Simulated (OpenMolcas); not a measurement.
# Pa⁴⁺ among point charges: CASSCF levels and susceptibility

How does a field of 3 point charges split the states of Pa⁴⁺, and what χT follows?

Method: state-averaged CASSCF, spin-orbit coupling by RASSI with atomic mean-field integrals. Code: OpenMolcas 26.06.

**1. The system**

* Species: Pa⁴⁺ (protactinium, Z = 91, 87 electrons)
* Basis: ANO-RCC-VDZP [8s7p5d3f1g], 84 functions
* Scalar Hamiltonian: DKH2, point nucleus
* Inactive shells: 1s 2s 2p 3s 3p 3d 4s 4p 4d 4f 5s 5p 5d 6s 6p
* Active space: 1 electron in 7 orbitals (5f)
* Some configurations of this space: 5f
* Orbitals: optimised for the highest spin of each parity, averaged over all roots

The outer shells:

5f
```
5f [↑ ][  ][  ][  ][  ][  ][  ]
```

The ion sits among 3 point charges of -1.5 e arranged as a planar triangle (D3h), 2.38 Å from the ion.

Each step is its own input file, run in one work folder so that later steps find the files of earlier ones. Labels, J, g values, rates, χT and fits are worked out afterwards by a script from the matrices that RASSI stores.

**2. Basis and integrals**

a.inp reads:

```
&GATEWAY
Coord
1

Pa 0.0 0.0 0.0
Basis=ANO-RCC-VDZP
Group=NoSym
NoMove
AngMom=0.0 0.0 0.0
AMFI
XField
3 Angstrom 0
2.380000 0.000000 0.000000 -1.500000
-1.190000 2.061140 0.000000 -1.500000
-1.190000 -2.061140 0.000000 -1.500000
&SEWARD
```

Launch:

```bash
> OMP_NUM_THREADS=1 MOLCAS_MEM=2252 MOLCAS_PROJECT=a pymolcas a.inp > a.log
```

The log of the run:

```text
Basis set label: PA.ANO-RCC...8S7P5D3F1G.

      Electronic valence basis set:
      ------------------
      Associated Effective Charge  91.000000 au
      Associated Actual Charge     91.000000 au
      Nuclear Model: Point charge

      Shell  nPrim  nBasis  Cartesian Spherical Contaminant
         s      27       8        X
         p      24       7        X
         d      18       5                 X
         f      14       3                 X
         g       6       1                 X
                  Relativistic Douglas-Kroll-Hess integrals:
                    - DKH order of Hamiltonian: 2
                    - DKH order of Properties : 0
                  Atomic mean-field integrals
```

**3. Reference wave functions, doublets, 7 roots**

a.inp reads:

```
&RASSCF
FileOrb=start.orb
Symmetry=1
Spin=2
nActEl=1 0 0
Inactive=43
Ras2=7
CIRoot=7 7 1
SDav=7
CIMx=300
Iter=120 100
PrWF=0.3
OrbListing=Nothing
MaxOrb=0
>>> COPY $Project.JobIph JOB001
```

start.orb holds the contracted functions of the basis, ordered by shell, or the orbitals of the step before.

The log of the run (excerpt; [...] marks lines left out):

```text
[...]
      Number of active orbitals                  7
[...]
      Spin quantum number                      0.5
[...]
      Active orbitals                            7
[...]
      Number of CSFs                             7
      Number of root(s) required                 7
[...]
      Convergence after 12 iterations
[...]
      Natural orbitals and occupation numbers for root  1
      sym 1:   0.000000   0.000000  -0.000000   1.000000  -0.000000  -0.000000   0.000000
      Natural orbitals and occupation numbers for root  2
      sym 1:   0.000000  -0.000000  -0.000000   0.000000   1.000000  -0.000000   0.000000
      Natural orbitals and occupation numbers for root  3
      sym 1:   0.000000   0.000000   1.000000  -0.000000   0.000000   0.000000  -0.000000
::    RASSCF root number  1 Total energy: -27179.44842451
::    RASSCF root number  2 Total energy: -27179.44670844
::    RASSCF root number  3 Total energy: -27179.44670844
::    RASSCF root number  4 Total energy: -27179.44199654
::    RASSCF root number  5 Total energy: -27179.44199654
::    RASSCF root number  6 Total energy: -27179.42808097
::    RASSCF root number  7 Total energy: -27179.42796448
```

**4. RASSI: spin-orbit coupling between the states**

a.inp reads:

```
&RASSI
NrOfJobIphs=1 7
1 2 3 4 5 6 7
IphNames
JOB001
EJob
SpinOrbit
DIPRint=1.0
SOCoupling=1000.0
Subsets=2
Property=9
'ANGMOM' 1 'ANGMOM' 2 'ANGMOM' 3 'MLTPL  1' 1 'MLTPL  1' 2 'MLTPL  1' 3
'AMFI' 1 'AMFI' 2 'AMFI' 3
SOProperty=3
'ANGMOM' 1 'ANGMOM' 2 'ANGMOM' 3
```

The log of the run (excerpt; [...] marks lines left out):

```text
SPIN-FREE ENERGIES:
  (Shifted by EMIN (a.u.) =     -27179.4484245093)
 SF State       Relative EMIN(au)   Rel lowest level(eV)    D:o, cm**(-1)      L_eff
     1             0.0000000000        0.0000000000              0.0000         3.0
     2             0.0017160718        0.0466966937            376.6342         3.0
     3             0.0017160718        0.0466966937            376.6342         3.0
     4             0.0064279658        0.1749138610           1410.7754         3.0
     5             0.0064279663        0.1749138744           1410.7755         3.0
     6             0.0203435358        0.5535758109           4464.8900         3.0
     7             0.0204600259        0.5567456679           4490.4566         3.0
     Dipole printing threshold changed to   1.00000000E+00
[...]
Eigenvalues of complex Hamiltonian:
   -----------------------------------
  (Shifted by EMIN (a.u.) =     -27179.4484245093)
 SO State       Relative EMIN(au)   Rel lowest level(eV)    D:o, cm**(-1)     J-value
     1            -0.0156924057        0.0000000000              0.0000         2.5
     2            -0.0156924057        0.0000000000              0.0000         2.5
     3            -0.0115391375        0.1130161858            911.5370         2.1
     4            -0.0115391375        0.1130161858            911.5370         2.1
     5             0.0003973812        0.4378254044           3531.3000         1.3
     6             0.0003973812        0.4378254044           3531.3000         1.3
     7             0.0131837698        0.7857607640           6337.5880         3.5
     8             0.0131837698        0.7857607640           6337.5880         3.5
     9             0.0156671818        0.8533378467           6882.6339         3.2
    10             0.0156671818        0.8533378467           6882.6339         3.2
    11             0.0220435443        1.0268475098           8282.0837         2.6
[...]
```

These steps: 4.5 s of run time, 1 thread, shared host.

Spin-free states, with their symmetry labels:

```
state  degeneracy  E (cm-1)  free-ion L (%)
  2A2           1         0         F (100)
   2E           2       377         F (100)
   2E           2      1411         F (100)
  2A1           1      4465         F (100)
  2A2           1      4490         F (100)
```

With spin-orbit coupling:

```json
{"E (cm-1)": "0.0", "Degeneracy": "2", "Label": "E1/2", "2S+1": "2", "J": "2.50", "abs mJ (%)": "1/2 (100)", "g": "0.91 2.53 2.53"}
{"E (cm-1)": "911.5", "Degeneracy": "2", "Label": "E3/2", "2S+1": "2", "J": "2.50", "abs mJ (%)": "3/2 (100)", "g": "0.00 0.00 2.70"}
{"E (cm-1)": "3531", "Degeneracy": "2", "Label": "E1/2", "2S+1": "2", "J": "2.55", "abs mJ (%)": "5/2 (100)", "g": "0.00 0.00 4.66"}
{"E (cm-1)": "6338", "Degeneracy": "2", "Label": "E1/2", "2S+1": "2", "J": "3.50", "abs mJ (%)": "1/2 (100)", "g": "1.08 4.54 4.54"}
{"E (cm-1)": "6883", "Degeneracy": "2", "Label": "E3/2", "2S+1": "2", "J": "3.49", "abs mJ (%)": "3/2 (100)", "g": "0.00 0.00 3.28"}
{"E (cm-1)": "8282", "Degeneracy": "2", "Label": "E1/2", "2S+1": "2", "J": "3.45", "abs mJ (%)": "5/2 (100)", "g": "0.01 0.01 5.30"}
{"E (cm-1)": "10694", "Degeneracy": "2", "Label": "E1/2", "2S+1": "2", "J": "3.49", "abs mJ (%)": "7/2 (100)", "g": "0.01 0.01 7.98"}
```

Labels of spin-orbit levels are those of the rotation subgroup (D3 for D3h). Principal g values are given for doublets only; a zero marks a field direction without first-order Zeeman splitting.

Powder χT (cm³ K/mol): 0.43 at 2 K, 0.43 at 5 K, 0.43 at 10 K, 0.44 at 20 K, 0.46 at 50 K, 0.48 at 100 K, 0.51 at 150 K, 0.54 at 200 K, 0.56 at 250 K, 0.59 at 300 K.

Stevens parameters of the J = 5/2 multiplet, 3531 cm⁻¹ wide (cm⁻¹): B20 = 1.993e+02, B40 = 9.484e-01.

**5. Outcome**

| quantity | value |
| --- | --- |
| method | CASSCF |
| spin-free ground state | 2A2, 1-fold in its orbital part |
| first state of the same spin within the active space | 2E at 377 cm⁻¹ |
| lowest level | 2-fold E1/2, g = 0.91, 2.53, 2.53 |
| next level | 911.5 cm⁻¹ |
| χT at 300 K | 0.59 cm³ K/mol |
| effective moment at 300 K | 2.17 μB |

What this shows: The spin-free ground state (2A2) comes to 100 % from free-ion F terms and keeps the highest spin of the shell. This is an electrostatic model: the charges have no orbitals.

Time and hardware: the OpenMolcas run behind this took 4.5 s of wall time on one thread (processor not recorded).
